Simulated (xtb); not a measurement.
**GFN2-xTB run of C2H7BFP (SMILES C=C(F)[BH2-][PH3+])**

What is the energy change on altering one bond length of C2H7BFP at GFN2-xTB? 

The calculation is run with xtb 6.7.1.

3 further runs of the same task are left out: 1 that didn't finish, 2 set aside as unsound or not needed.

## 1. The molecule

The species is C2H7BFP (12 atoms), meant as a singlet with charge 0. SMILES: `C=C(F)[BH2-][PH3+]`. Geometry: relaxed at GFN2-xTB. This is one conformer, not always the lowest.

Bond lengths: C1–C2 1.318 Å, C2–F3 1.406 Å, C2–B4 1.603 Å, B4–P5 1.927 Å, C1–H6 1.074 Å, C1–H7 1.078 Å, B4–H8 1.191 Å, B4–H9 1.191 Å, P5–H10 1.378 Å, P5–H11 1.386 Å, P5–H12 1.378 Å. Some angles: C1–C2–F3 116.3°, C1–C2–B4 133.3°, F3–C2–B4 110.4°, C2–B4–P5 100.4°, C2–C1–H6 119.5°, C2–C1–H7 122.9°, C2–B4–H8 114.2°, C2–B4–H9 114.2°, P5–B4–H8 107.0°, P5–B4–H9 107.2°.

## 2. Energy and gradient at GFN2-xTB

coord

```
$coord
      1.370504974624      2.569687378789      3.186493985866  c
      0.809974411537      1.151013285248      1.218363124330  c
      2.441299385882      1.337567048271     -0.869311811850  f
     -1.419486675774     -0.818667151710      0.643130491994  b
     -0.607282387410     -1.744973103479     -2.784020115844  p
      0.188972612463      2.505531176858      4.835128851512  h
      2.982989379506      3.813372833189      3.229825405904  h
     -1.325510595596     -2.702648508917      1.872472925108  h
     -3.475149651403      0.096111470698      0.616844401600  h
      1.684218408573     -2.880074894758     -3.278145702911  h
     -2.142647069146     -3.438583450892     -4.062400941892  h
     -0.507882793254      0.111663916704     -4.608399511080  h
$end
```

Run with:

```
$ xtb coord --gfn 2 --grad --json > run.log 2> xtb.err
```

What it wrote:

```text
* xtb version 6.7.1
[...]
          :  # basis functions                  33          :
[...]
          :  # electrons                        30          :
[...]
          :  Hamiltonian                  GFN2-xTB          :
[...]
          :  net charge                          0          :
          :  unpaired electrons                  0          :
[...]
   *** convergence criteria satisfied after 12 iterations ***
[...]
         ::                     SUMMARY                     ::
         :::::::::::::::::::::::::::::::::::::::::::::::::::::
         :: total energy             -16.297348429972 Eh    ::
         :: gradient norm              0.000249561826 Eh/a0 ::
         :: HOMO-LUMO gap              5.019163046423 eV    ::
         ::.................................................::
         :: SCC energy               -16.461065098193 Eh    ::
         :: -> isotropic ES            0.043610004465 Eh    ::
         :: -> anisotropic ES          0.005070102845 Eh    ::
         :: -> anisotropic XC          0.004239920507 Eh    ::
         :: -> dispersion             -0.007123731230 Eh    ::
         :: repulsion energy           0.163716668221 Eh    ::
         :: add. restraining           0.000000000000 Eh    ::
         :: total charge              -0.000000000000 e     ::
         :::::::::::::::::::::::::::::::::::::::::::::::::::::
[...]
        15        2.0000           -0.3805380             -10.3550 (HOMO)
        16                         -0.1960872              -5.3358 (LUMO)
[...]
     #   Z          covCN         q      C6AA      α(0)
     1   6          2.836    -0.116    30.929     9.114
     2   6          2.786     0.076    26.277     8.397
     3   9          0.929    -0.246    11.710     4.043
     4   5          3.709     0.140    20.179     7.266
     5  15          4.157     0.058   157.683    22.557
     6   1          0.926     0.043     2.403     2.424
     7   1          0.926     0.046     2.377     2.411
     8   1          0.931    -0.087     5.122     3.539
     9   1          0.931    -0.088     5.156     3.550
    10   1          0.977     0.065     2.133     2.282
    11   1          0.977     0.044     2.392     2.417
    12   1          0.977     0.065     2.137     2.284
[...]
     #   Z sym  total        # sym  WBO       # sym  WBO       # sym  WBO
 ---------------------------------------------------------------------------
     1   6      3.988 --     2      1.937     6      0.974     7      0.970
     2   6      3.781 --     1      1.937     4      0.913     3      0.875
     3   9      1.134 --     2      0.875     5      0.158
     4   5      3.576 --     2      0.913     9      0.897     8      0.895
                             5      0.747
     5  15      3.880 --    11      0.934    12      0.933    10      0.933
                             4      0.747     3      0.158
     6   1      0.998 --     1      0.974
     7   1      0.998 --     1      0.970
     8   1      0.992 --     4      0.895
     9   1      0.992 --     4      0.897
    10   1      0.996 --     5      0.933
    11   1      0.997 --     5      0.934
[...]
molecular dipole:
                 x           y           z       tot (Debye)
 q only:       -0.382      -0.575      -0.684
   full:       -0.161      -0.520      -0.936       2.753
molecular quadrupole (traceless):
[...]
          | TOTAL ENERGY              -16.297348429972 Eh   |
          | GRADIENT NORM               0.000249561826 Eh/α |
          | HOMO-LUMO GAP               5.019163046423 eV   |
           -------------------------------------------------
[...]
```

Standard error:

```text
normal termination of xtb
```

Wall time 0.028 s (1 thread of Arm Neoverse V1, shared host).

## 3. The distorted shape: the energy at GFN2-xTB

xtb.inp

```
$scc
   broydamp=0.8
   guess=gasteiger
$end
```

in.coord

```
$coord angs
     0.8735460     1.7351740     2.2069490  C
     0.4286200     0.6090900     0.6447300  C
     1.2918800     0.7078100    -0.4600200  F
    -0.7511600    -0.4332200     0.3403300  B
    -0.3213600    -0.9234000    -1.4732400  P
     0.2483060     1.7012240     3.0793690  H
     1.7268360     2.3933040     2.2298790  H
    -0.7014300    -1.4301800     0.9908700  H
    -1.8389700     0.0508600     0.3264200  H
     0.8912500    -1.5240700    -1.7347200  H
    -1.1338400    -1.8196200    -2.1497300  H
    -0.2687600     0.0590900    -2.4386600  H
$end
```

Run with:

```
$ xtb in.coord --chrg 0 --input xtb.inp --gfn 2 | tee out.txt
```

What it wrote (excerpt; [...] marks lines left out):

```text
* xtb version 6.7.1
[...]
          :  # basis functions                  33          :
[...]
          :  # electrons                        30          :
[...]
          :  Hamiltonian                  GFN2-xTB          :
[...]
          :  net charge                          0          :
          :  unpaired electrons                  0          :
[...]
   *** convergence criteria satisfied after 16 iterations ***
[...]
         ::                     SUMMARY                     ::
         :::::::::::::::::::::::::::::::::::::::::::::::::::::
         :: total energy             -16.118215514037 Eh    ::
         :: gradient norm              0.183353323611 Eh/a0 ::
         :: HOMO-LUMO gap              1.271657828817 eV    ::
         ::.................................................::
         :: SCC energy               -16.229102727098 Eh    ::
         :: -> isotropic ES            0.041393932437 Eh    ::
         :: -> anisotropic ES          0.006811129716 Eh    ::
         :: -> anisotropic XC          0.007000729694 Eh    ::
         :: -> dispersion             -0.006635040278 Eh    ::
         :: repulsion energy           0.110887213060 Eh    ::
         :: add. restraining           0.000000000000 Eh    ::
         :: total charge               0.000000000000 e     ::
         :::::::::::::::::::::::::::::::::::::::::::::::::::::
[...]
        15        2.0000           -0.3204234              -8.7192 (HOMO)
        16                         -0.2736909              -7.4475 (LUMO)
[...]
molecular dipole:
                 x           y           z       tot (Debye)
 q only:       -0.494      -0.789      -0.942
   full:       -0.246      -0.742      -1.250       3.747
molecular quadrupole (traceless):
[...]
          | TOTAL ENERGY              -16.118215514037 Eh   |
          | GRADIENT NORM               0.183353323611 Eh/α |
          | HOMO-LUMO GAP               1.271657828817 eV   |
           -------------------------------------------------
[...]
```

Standard error:

```text
normal termination of xtb
```

Run time: 0.026 s. Hardware: 1 thread of Arm Neoverse V1, shared host.

## 4. Outcome

Level: GFN2-xTB.

| quantity | value |
| --- | --- |
| first shape: total energy | -16.29735 Eh |
| first shape: dipole moment | 2.75 D |
| first shape: HOMO energy | -10.36 eV |
| first shape: LUMO energy | -5.34 eV |
| first shape: HOMO–LUMO gap | 5.02 eV |
| first shape: dispersion energy | -18.70 kJ/mol |
| first shape: largest force on an atom | 0.006 eV/Å |
| first shape: mean polarisability (D4 model) | 70.3 bohr³ |
| distorted shape: total energy | -16.11822 Eh |
| distorted shape: dipole moment | 3.75 D |
| distorted shape: HOMO energy | -8.72 eV |
| distorted shape: LUMO energy | -7.45 eV |
| distorted shape: HOMO–LUMO gap | 1.27 eV |
| distorted shape: dispersion energy | -17.42 kJ/mol |
| distorted shape: mean polarisability (D4 model) | 70.4 bohr³ |
| energy change with the C1–C2 bond stretched from 1.318 to 1.977 Å | 4.874 eV |

What this shows: With the C1–C2 bond stretched from 1.318 to 1.977 Å the energy rises by 4.87 eV (470 kJ/mol). Mulliken charges (first shape) run from -0.25 on F3 to +0.14 on B4. Mulliken charges (distorted shape) run from -0.21 on F3 to +0.15 on B4.
